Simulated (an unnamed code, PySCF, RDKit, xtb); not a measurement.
**C6H7NS: which of the isomers drawn lies lowest?**

A sample of isomers of C6H7NS is drawn. Aim: find which of them has the lowest free energy at 298.15 K, then its properties. The sample is small against all isomers, and the most stable one of this formula need not be in it.

The funnel: GFN2-xTB relaxations, single points with a density functional, relaxations at B3LYP/def2-SVP, harmonic vibrations (at GFN2-xTB), and a last energy at a higher level. All values are calculated.

## (1) Candidates

Isomers were taken from a list of plausible structures; this is a sample, not all of them. That gives 14 candidates.

| label | SMILES | spin |
| --- | --- | --- |
| c030 | Nc1ccccc1S | singlet |
| c105 | C#CCSCCC#N | singlet |
| c163 | N#C[C@@H]1CCCC1=S | singlet |
| c302 | c1csc(C2CC2)n1 | singlet |
| c303 | CS[C@H](C)C#CC#N | singlet |
| c391 | C=Cc1ccc(N)s1 | singlet |
| c401 | C[C@@H]1C=CS[C@@H]1C#N | singlet |
| c485 | CC(=S)C/C=C/C#N | singlet |
| c496 | C=Cc1ccsc1N | singlet |
| c618 | Nc1ccc(S)cc1 | singlet |
| c631 | C#CC[C@H](C#N)SC | singlet |
| c670 | c1nscc1C1CC1 | singlet |
| c688 | CN1CC=C1C=C=S | singlet |
| c879 | CC#C[C@H](C#N)CS | singlet |

Candidates are built by distance geometry, with a force field where one applies, in up to four conformers (letters a to d).

## (2) Cheap relaxation of all starts

All 30 starts are relaxed the same way. One of them, c163a (taken from a list of plausible isomers, embedded by distance geometry and MMFF94), in full:

File start.xyz:

```xyz
15
c163a
C      1.019286    -1.259558     0.177178
C      0.341790    -0.752016    -1.013525
C      0.254994     0.759201    -1.081799
C     -0.938653     1.139062    -0.289789
C     -1.967435     0.101083    -0.608688
C     -1.142332    -1.061755    -0.967122
N      1.569559    -1.567271     1.128091
S     -1.751578    -2.577979    -1.373584
H      0.823374    -1.180863    -1.941879
H      0.160715     1.099455    -2.124767
H      1.199836     1.250689    -0.691661
H     -0.735376     1.079182     0.806901
H     -1.283875     2.146396    -0.509070
H     -2.574821     0.418996    -1.518989
H     -2.693395    -0.130523     0.173919
```

Started as:

```sh
$ xtb start.xyz --gfn 2 --opt
```

What it wrote, shortened:

```text
* xtb version 6.7.1
[...]
          :  # basis functions                  45          :
[...]
          :  # electrons                        42          :
[...]
          :  Hamiltonian                  GFN2-xTB          :
[...]
          :  net charge                          0          :
          :  unpaired electrons                  0          :
[...]
   *** convergence criteria satisfied after 12 iterations ***
[...]
   *** GEOMETRY OPTIMIZATION CONVERGED AFTER 8 ITERATIONS ***
[...]
   *** convergence criteria satisfied after 3 iterations ***
[...]
         ::                     SUMMARY                     ::
         :::::::::::::::::::::::::::::::::::::::::::::::::::::
         :: total energy             -22.534924529272 Eh    ::
         :: gradient norm              0.000510968976 Eh/a0 ::
         :: HOMO-LUMO gap              1.599295195103 eV    ::
         ::.................................................::
         :: SCC energy               -22.880046621024 Eh    ::
         :: -> isotropic ES            0.014731289273 Eh    ::
         :: -> anisotropic ES          0.001235487916 Eh    ::
         :: -> anisotropic XC          0.026210819056 Eh    ::
         :: -> dispersion             -0.012529785963 Eh    ::
         :: repulsion energy           0.345122091752 Eh    ::
         :: add. restraining           0.000000000000 Eh    ::
         :: total charge              -0.000000000000 e     ::
         :::::::::::::::::::::::::::::::::::::::::::::::::::::
[...]
        21        2.0000           -0.3707174             -10.0877 (HOMO)
        22                         -0.3119443              -8.4884 (LUMO)
[...]
          | TOTAL ENERGY              -22.534924529272 Eh   |
          | GRADIENT NORM               0.000510968976 Eh/α |
          | HOMO-LUMO GAP               1.599295195103 eV   |
           -------------------------------------------------
[...]
```

Hardware: 4 threads of Arm Neoverse V1, shared host.

## (3) The minima found

30 of the 30 relaxations converged. 30 distinct structures remain, the lowest 22 here:

| label | start | SMILES after | spin | energy (kcal/mol) |
| --- | --- | --- | --- | --- |
| c618a | drawn | Nc1ccc(S)cc1 | singlet | 0.0 |
| c030a | drawn | Nc1ccccc1S | singlet | 0.9 |
| c302a | drawn | c1csc(C2CC2)n1 | singlet | 7.7 |
| c670a | drawn | c1nscc1C1CC1 | singlet | 12.8 |
| c163a | drawn | N#C[C@@H]1CCCC1=S | singlet | 20.3 |
| c391b | drawn | C=Cc1ccc(N)s1 | singlet | 20.5 |
| c391a | drawn | C=Cc1ccc(N)s1 | singlet | 21.4 |
| c496a | drawn | C=Cc1ccsc1N | singlet | 22.5 |
| c496b | drawn | C=Cc1ccsc1N | singlet | 24.1 |
| c401b | drawn | C[C@@H]1C=CS[C@@H]1C#N | singlet | 28.7 |
| c401a | drawn | C[C@@H]1C=CS[C@@H]1C#N | singlet | 28.7 |
| c485a | drawn | CC(=S)C/C=C/C#N | singlet | 46.1 |
| c485b | drawn | CC(=S)C/C=C/C#N | singlet | 46.2 |
| c485c | drawn | CC(=S)C/C=C/C#N | singlet | 46.6 |
| c688b | drawn | CN1CC=C1C=C=S | singlet | 54.1 |
| c688a | drawn | CN1CC=C1C=C=S | singlet | 54.9 |
| c879a | drawn | CC#C[C@H](C#N)CS | singlet | 57.4 |
| c879c | drawn | CC#C[C@H](C#N)CS | singlet | 58.6 |
| c879b | drawn | CC#C[C@H](C#N)CS | singlet | 59.4 |
| c303a | drawn | CS[C@H](C)C#CC#N | singlet | 60.0 |
| c303b | drawn | CS[C@H](C)C#CC#N | singlet | 60.7 |
| c303c | drawn | CS[C@H](C)C#CC#N | singlet | 61.8 |

## (4) Single points on the low minima

A choice of the minima (the low ones first, few conformers of a pattern, up to a cap) and the lowest that fell apart get a single point at r2SCAN-D4/def2-SVP on the tight-binding geometry, and one at HF/STO-3G for comparison. The lowest singlets are also tried as triplets at the same geometry (label ending in t). The first, c618a:

File input.yaml:

```yaml
crystal:
  periodic: [false, false, false]
  atoms:
    - {symbol: C, position_ang: [0.401627, -0.681346, -1.121631]}
    - {symbol: C, position_ang: [0.435786, 0.696099, -0.903286]}
    - {symbol: C, position_ang: [-0.642323, 1.350734, -0.343072]}
    - {symbol: C, position_ang: [-1.779855, 0.639087, 0.008531]}
    - {symbol: C, position_ang: [-1.827571, -0.732719, -0.204424]}
    - {symbol: C, position_ang: [-0.749747, -1.384961, -0.763539]}
    - {symbol: N, position_ang: [1.508932, -1.344436, -1.612445]}
    - {symbol: S, position_ang: [-3.195077, 1.434125, 0.722312]}
    - {symbol: H, position_ang: [1.342110, -2.252248, -2.014915]}
    - {symbol: H, position_ang: [2.178721, -0.783018, -2.113026]}
    - {symbol: H, position_ang: [1.319140, 1.255529, -1.175654]}
    - {symbol: H, position_ang: [-0.595324, 2.418666, -0.183202]}
    - {symbol: H, position_ang: [-2.668791, 2.657052, 0.748262]}
    - {symbol: H, position_ang: [-2.715062, -1.282837, 0.069057]}
    - {symbol: H, position_ang: [-0.792193, -2.452072, -0.926611]}
basis:
  gaussian:
    orbitals: def2-SVP
hamiltonian:
  xc: {name: r2SCAN}
  dispersion: d4
scf:
  lower_state_search: off
```

Started as:

```sh
$ dft run input.yaml --threads 4 --pin off --max-ram 7830MiB --events-out events.jsonl --progress --plain --runs-dir runs
```

What it wrote, shortened:

```text
Warning: RAYON_NUM_THREADS=4 ignored (pool sized by the plan → 4); use --threads N
Functional definition: r2SCAN
  name "r2SCAN"
[...]
1731 factors; their error is unknown
[...]
mean field -18647.09294969 eV, -685.2680264475 hartree, gradient 4.1e-6 eV, S^2 0.000000; 0 other end points of the search recorded, 0 dependent functions left out
reference -18647.09296005 eV, -685.2680268284 hartree; 33, 33 occupied and 118, 118 virtual orbitals, 1731 factors
Total energy: -18647.21091424 eV, -685.2723615649 hartree
Checks for a lower state left out: stability, starts, cluster_reference, orbital_swaps, neighbouring_geometries, increment
```

It took 2.4 s on 4 threads of Arm Neoverse V1, shared host; peak memory 0.21 GiB.

Relative energies in kcal/mol, each column from its lowest structure that stays in one piece:

| label | SMILES | spin | GFN2-xTB | HF/STO-3G | r2SCAN-D4/def2-SVP |
| --- | --- | --- | --- | --- | --- |
| c030a | Nc1ccccc1S | singlet | 0.9 | 8.1 | 0.0 |
| c618a | Nc1ccc(S)cc1 | singlet | 0.0 | 7.1 | 3.3 |
| c391b | C=Cc1ccc(N)s1 | singlet | 20.5 | 30.8 | 24.1 |
| c302a | c1csc(C2CC2)n1 | singlet | 7.7 | 14.9 | 26.1 |
| c391a | C=Cc1ccc(N)s1 | singlet | 21.4 | 31.9 | 26.1 |
| c496a | C=Cc1ccsc1N | singlet | 22.5 | 32.2 | 26.8 |
| c496b | C=Cc1ccsc1N | singlet | 24.1 | 34.8 | 28.4 |
| c163a | N#C[C@@H]1CCCC1=S | singlet | 20.3 | 2.4 | 31.8 |
| c401a | C[C@@H]1C=CS[C@@H]1C#N | singlet | 28.7 | 0.0 | 36.4 |
| c670a | c1nscc1C1CC1 | singlet | 12.8 | 21.9 | 36.5 |
| c401b | C[C@@H]1C=CS[C@@H]1C#N | singlet | 28.7 | 0.1 | 36.6 |
| c391bt | C=Cc1ccc(N)s1 | triplet | – | – | 81.5 |
| c618at | Nc1ccc(S)cc1 | triplet | – | – | 82.3 |
| c030at | Nc1ccccc1S | triplet | – | – | 86.7 |

## (5) Third filter: density-functional geometries

3 candidates are relaxed at B3LYP/def2-SVP (chosen among the lowest in one piece). The first, c030a:

File input.yaml:

```yaml
crystal:
  periodic: [false, false, false]
  atoms:
    - {symbol: C, position_ang: [0.143746, -0.471675, -0.712041]}
    - {symbol: C, position_ang: [0.491898, 0.835335, -1.052734]}
    - {symbol: C, position_ang: [-0.435728, 1.856617, -0.997303]}
    - {symbol: C, position_ang: [-1.737036, 1.600795, -0.597613]}
    - {symbol: C, position_ang: [-2.108295, 0.307693, -0.275812]}
    - {symbol: C, position_ang: [-1.184785, -0.718843, -0.345320]}
    - {symbol: N, position_ang: [1.056113, -1.503766, -0.807598]}
    - {symbol: S, position_ang: [-1.701599, -2.375174, 0.085752]}
    - {symbol: H, position_ang: [2.022328, -1.221315, -0.853901]}
    - {symbol: H, position_ang: [0.887636, -2.281603, -0.184674]}
    - {symbol: H, position_ang: [1.510464, 1.038494, -1.352319]}
    - {symbol: H, position_ang: [-0.138626, 2.860845, -1.260285]}
    - {symbol: H, position_ang: [-2.459614, 2.399586, -0.543569]}
    - {symbol: H, position_ang: [-3.119262, 0.081913, 0.028267]}
    - {symbol: H, position_ang: [-1.171674, -2.961018, -0.989361]}
basis:
  gaussian:
    orbitals: def2-SVP
hamiltonian:
  xc: {name: B3LYP}
scf:
  lower_state_search: "off"
relax:
  f_tol: 0.006
```

Started as:

```sh
$ dft run input.yaml --threads 4 --pin off --max-ram 7830MiB --events-out events.jsonl --progress --plain --runs-dir runs
```

What it wrote, shortened:

```text
Warning: RAYON_NUM_THREADS=4 ignored (pool sized by the plan → 4); use --threads N
[...]
Functional definition: B3LYP
  name "B3LYP"
[...]
1732 factors; integrals over basis functions are off by at most 4.1e-4 eV
[...]
mean field -18652.93575020 eV, -685.4827454059 hartree, gradient 2.9e-6 eV, S^2 0.000000; 0 other end points of the search recorded, 0 dependent functions left out
[...]
Atom 11 at    -0.141511     2.897105    -1.258895 Å, force     0.000373     0.000505     0.001064 eV/Å
Atom 12 at    -2.496788     2.399111    -0.563781 Å, force    -0.000357    -0.000003    -0.000635 eV/Å
Atom 13 at    -3.125150     0.047834     0.008350 Å, force     0.001330    -0.000560     0.001228 eV/Å
Atom 14 at    -1.453119    -3.010125    -1.023798 Å, force    -0.000908    -0.002386     0.000678 eV/Å
Dipole moment:     0.363258    -0.038221    -0.070054 e Å
Checks for a lower state left out: stability, starts, cluster_reference, orbital_swaps, neighbouring_geometries, increment
```

Wall time 20 s (4 threads of Arm Neoverse V1, shared host); peak memory 0.42 GiB.

Energy change by step (eV): 0.0000, -0.0643, -0.0703, -0.0723, -0.0700, -0.0734, -0.0735.

After the run. Bond lengths: C1–C2 1.411 Å, C2–C3 1.393 Å, C3–C4 1.399 Å, C4–C5 1.396 Å, C1–C6 1.419 Å, C5–C6 1.400 Å, C1–N7 1.381 Å, C6–S8 1.795 Å, N7–H9 1.013 Å, N7–H10 1.017 Å, C2–H11 1.094 Å, C3–H12 1.093 Å, C4–H13 1.092 Å, C5–H14 1.093 Å, S8–H15 1.358 Å. Some angles: C1–C2–C3 121.1°, C2–C1–C6 117.9°, C2–C1–N7 121.2°, C6–C1–N7 120.8°, C2–C3–C4 120.7°, C3–C4–C5 119.0°, C4–C5–C6 121.1°, C1–C6–C5 120.3°, C1–C6–S8 120.3°, C5–C6–S8 119.4°.

## (6) Ranking at B3LYP/def2-SVP

| label | spin | r2SCAN-D4/def2-SVP (kcal/mol) | B3LYP/def2-SVP, relaxed (kcal/mol) | time |
| --- | --- | --- | --- | --- |
| c030a | singlet | 0.0 | 0.0 | 20 s |
| c618a | singlet | 3.3 | 2.4 | 87 s |
| c391b | singlet | 24.1 | 24.5 | 26 s |

c030a: Bond lengths: C1–C2 1.411 Å, C2–C3 1.393 Å, C3–C4 1.399 Å, C4–C5 1.396 Å, C1–C6 1.419 Å, C5–C6 1.400 Å, C1–N7 1.381 Å, C6–S8 1.795 Å, N7–H9 1.013 Å, N7–H10 1.017 Å, C2–H11 1.094 Å, C3–H12 1.093 Å, C4–H13 1.092 Å, C5–H14 1.093 Å, S8–H15 1.358 Å. Some angles: C1–C2–C3 121.1°, C2–C1–C6 117.9°, C2–C1–N7 121.2°, C6–C1–N7 120.8°, C2–C3–C4 120.7°, C3–C4–C5 119.0°, C4–C5–C6 121.1°, C1–C6–C5 120.3°, C1–C6–S8 120.3°, C5–C6–S8 119.4°.

c618a: Bond lengths: C1–C2 1.411 Å, C2–C3 1.393 Å, C3–C4 1.403 Å, C4–C5 1.403 Å, C1–C6 1.411 Å, C5–C6 1.393 Å, C1–N7 1.384 Å, C4–S8 1.797 Å, N7–H9 1.013 Å, N7–H10 1.013 Å, C2–H11 1.094 Å, C3–H12 1.092 Å, S8–H13 1.357 Å, C5–H14 1.092 Å, C6–H15 1.094 Å. Some angles: C1–C2–C3 120.8°, C2–C1–C6 118.0°, C2–C1–N7 121.0°, C6–C1–N7 121.0°, C2–C3–C4 121.0°, C3–C4–C5 118.4°, C3–C4–S8 120.8°, C5–C4–S8 120.8°, C4–C5–C6 121.0°, C1–C6–C5 120.8°.

c391b: Bond lengths: C1–C2 1.346 Å, C2–C3 1.449 Å, C3–C4 1.379 Å, C4–C5 1.423 Å, C5–C6 1.381 Å, C6–N7 1.383 Å, C3–S8 1.765 Å, C6–S8 1.751 Å, C1–H9 1.092 Å, C1–H10 1.094 Å, C2–H11 1.097 Å, C4–H12 1.092 Å, C5–H13 1.091 Å, N7–H14 1.015 Å, N7–H15 1.015 Å. Some angles: C1–C2–C3 128.0°, C2–C3–C4 127.7°, C2–C3–S8 122.7°, C4–C3–S8 109.7°, C3–C4–C5 114.6°, C4–C5–C6 112.6°, C5–C6–N7 128.6°, C5–C6–S8 111.2°, N7–C6–S8 120.1°, C3–S8–C6 91.9°.

## (7) Vibrations and thermal terms

The lowest few in one piece go on as finalists. In this search the thermal terms come from GFN2-xTB at its own nearest minimum. The first, c030a:

File start.xyz:

```xyz
15
c030a
C      0.182295    -0.468973    -0.716596
C      0.515918     0.860363    -1.052277
C     -0.434590     1.876919    -0.996804
C     -1.750796     1.602849    -0.608862
C     -2.101607     0.290528    -0.286674
C     -1.157738    -0.742404    -0.336559
N      1.114342    -1.484766    -0.805321
S     -1.633982    -2.396461     0.174218
H      2.088327    -1.205199    -0.793940
H      0.907614    -2.305994    -0.242321
H      1.542349     1.087095    -1.355252
H     -0.141511     2.897105    -1.258895
H     -2.496788     2.399111    -0.563781
H     -3.125150     0.047834     0.008350
H     -1.453119    -3.010125    -1.023798
```

Started as:

```sh
$ xtb start.xyz --gfn 2 --ohess tight
```

What it wrote, shortened:

```text
[...]
         ::                     SUMMARY                     ::
         :::::::::::::::::::::::::::::::::::::::::::::::::::::
         :: total energy             -22.565842986736 Eh    ::
         :: gradient norm              0.000123052896 Eh/a0 ::
         :: HOMO-LUMO gap              3.621099543464 eV    ::
         ::.................................................::
         :: SCC energy               -22.918419012119 Eh    ::
         :: -> isotropic ES            0.012638828014 Eh    ::
         :: -> anisotropic ES          0.003043536486 Eh    ::
         :: -> anisotropic XC          0.013616088397 Eh    ::
         :: -> dispersion             -0.013159555152 Eh    ::
         :: repulsion energy           0.352576025383 Eh    ::
         :: add. restraining           0.000000000000 Eh    ::
         :: total charge               0.000000000000 e     ::
         :::::::::::::::::::::::::::::::::::::::::::::::::::::
[...]
          | TOTAL ENERGY              -22.565842986739 Eh   |
          | TOTAL ENTHALPY            -22.445136431129 Eh   |
          | TOTAL FREE ENERGY         -22.485779064357 Eh   |
          | GRADIENT NORM               0.000123146456 Eh/α |
[...]
```

## (8) Thermal terms of the finalists

As xtb prints them, at 298.15 K, with its own treatment of low modes:

| label | SMILES | spin | lowest mode (cm⁻¹) | zero-point (kcal/mol) | G − E (kcal/mol) |
| --- | --- | --- | --- | --- | --- |
| c030a | Nc1ccccc1S | singlet | 134 | 70.3 | 50.2 |
| c618a | Nc1ccc(S)cc1 | singlet | 171i | 69.8 | 50.0 |
| c391b | C=Cc1ccc(N)s1 | singlet | 92 | 70.7 | 50.3 |

c618a keeps an imaginary mode, so the thermal terms were not taken at a true minimum.

## (9) Last filter: a higher level

Single points at CCSD(T)/def2-SVP + MP2/def2-TZVPP - MP2/def2-SVP on the refined geometries decide the order.

c030a, CCSD(T)/def2-SVP:

File input.yaml:

```yaml
crystal:
  periodic: [false, false, false]
  atoms:
    - {symbol: C, position_ang: [0.182295, -0.468973, -0.716596]}
    - {symbol: C, position_ang: [0.515918, 0.860363, -1.052277]}
    - {symbol: C, position_ang: [-0.434590, 1.876919, -0.996804]}
    - {symbol: C, position_ang: [-1.750796, 1.602849, -0.608862]}
    - {symbol: C, position_ang: [-2.101607, 0.290528, -0.286674]}
    - {symbol: C, position_ang: [-1.157738, -0.742404, -0.336559]}
    - {symbol: "N", position_ang: [1.114342, -1.484766, -0.805321]}
    - {symbol: S, position_ang: [-1.633982, -2.396461, 0.174218]}
    - {symbol: H, position_ang: [2.088327, -1.205199, -0.793940]}
    - {symbol: H, position_ang: [0.907614, -2.305994, -0.242321]}
    - {symbol: H, position_ang: [1.542349, 1.087095, -1.355252]}
    - {symbol: H, position_ang: [-0.141511, 2.897105, -1.258895]}
    - {symbol: H, position_ang: [-2.496788, 2.399111, -0.563781]}
    - {symbol: H, position_ang: [-3.125150, 0.047834, 0.008350]}
    - {symbol: H, position_ang: [-1.453119, -3.010125, -1.023798]}
basis:
  gaussian:
    orbitals: def2-SVP
correlation:
  method: ccsd_t
  frozen_orbitals: {S: 5, C: 1, "N": 1, H: 0}
```

Started as:

```sh
$ dft run input.yaml --threads 4 --pin off --max-ram 7830MiB --events-out events.jsonl --progress --plain --runs-dir runs
```

What it wrote, shortened:

```text
Warning: RAYON_NUM_THREADS=4 ignored (pool sized by the plan → 4); use --threads N
Functional definition: HF
  name "HF"
[...]
1542 factors; integrals over basis functions are off by at most 1.3e-3 eV
[...]
mean field -18583.42941109 eV, -682.9284345566 hartree, gradient 1.8e-6 eV, S^2 0.000000; 0 other end points of the search recorded, 0 dependent functions left out; unrestricted orbitals would lower it
12 core orbitals not correlated: weight in the atoms' cores, before any rotation towards them, 1.000 or more for the frozen orbitals, at most 0.000 for the correlated occupied ones
reference -18583.42941109 eV, -682.9284345566 hartree; 21, 21 occupied and 118, 118 virtual orbitals, 1542 factors
second order -29.48457089 eV of doubles, -0.00000000 eV of singles
cycle   1  -29.88816068 eV  change   -4.0e-1 eV  update   1.3e-1
[...]
cycle   9  -30.91983146 eV  change   -7.4e-6 eV  update   4.1e-5
perturbative correction -1.30794818 eV, -0.0480662092 hartree
Total energy: -18615.65719073 eV, -684.1127836136 hartree
```

It took 40 s on 4 threads of Arm Neoverse V1, shared host; peak memory 1.4 GiB.

## (10) c030a at MP2/def2-TZVPP

input.yaml, as its differences from that of step 9:

```diff
@@ -1 +1,3 @@
+basis:
+  gaussian: {orbitals: def2-TZVPP}
 crystal:
@@ -9,3 +11,3 @@
     - {symbol: C, position_ang: [-1.157738, -0.742404, -0.336559]}
-    - {symbol: "N", position_ang: [1.114342, -1.484766, -0.805321]}
+    - {symbol: N, position_ang: [1.114342, -1.484766, -0.805321]}
     - {symbol: S, position_ang: [-1.633982, -2.396461, 0.174218]}
@@ -18,7 +20,2 @@
     - {symbol: H, position_ang: [-1.453119, -3.010125, -1.023798]}
-basis:
-  gaussian:
-    orbitals: def2-SVP
-correlation:
-  method: ccsd_t
-  frozen_orbitals: {S: 5, C: 1, "N": 1, H: 0}
+correlation: {method: mp2, frozen_orbitals: {S: 5, C: 1, "N": 1, H: 0}}
```

Started as:

```sh
$ dft run input.yaml --threads 4 --pin off --max-ram 7830MiB --events-out events.jsonl --progress --plain --runs-dir runs
```

What it wrote, shortened:

```text
Warning: RAYON_NUM_THREADS=4 ignored (pool sized by the plan → 4); use --threads N
[... 2 set-up lines as earlier in the session ...]
[...]
2143 factors; integrals over basis functions are off by at most 1.2e-3 eV
[...]
mean field -18595.71764392 eV, -683.3800187841 hartree, gradient 1.5e-6 eV, S^2 0.000000; 0 other end points of the search recorded, 0 dependent functions left out; unrestricted orbitals would lower it
12 core orbitals not correlated: weight in the atoms' cores, before any rotation towards them, 1.000 or more for the frozen orbitals, at most 0.000 for the correlated occupied ones
reference -18595.71764392 eV, -683.3800187841 hartree; 21, 21 occupied and 324, 324 virtual orbitals, 2143 factors
second order -36.37791663 eV of doubles, -0.00000000 eV of singles
Total energy: -18632.09556055 eV, -684.7168825623 hartree
```

Wall time 13 s (4 threads of Arm Neoverse V1, shared host); peak memory 1.4 GiB.

(Part 1 of 2 ends here.)
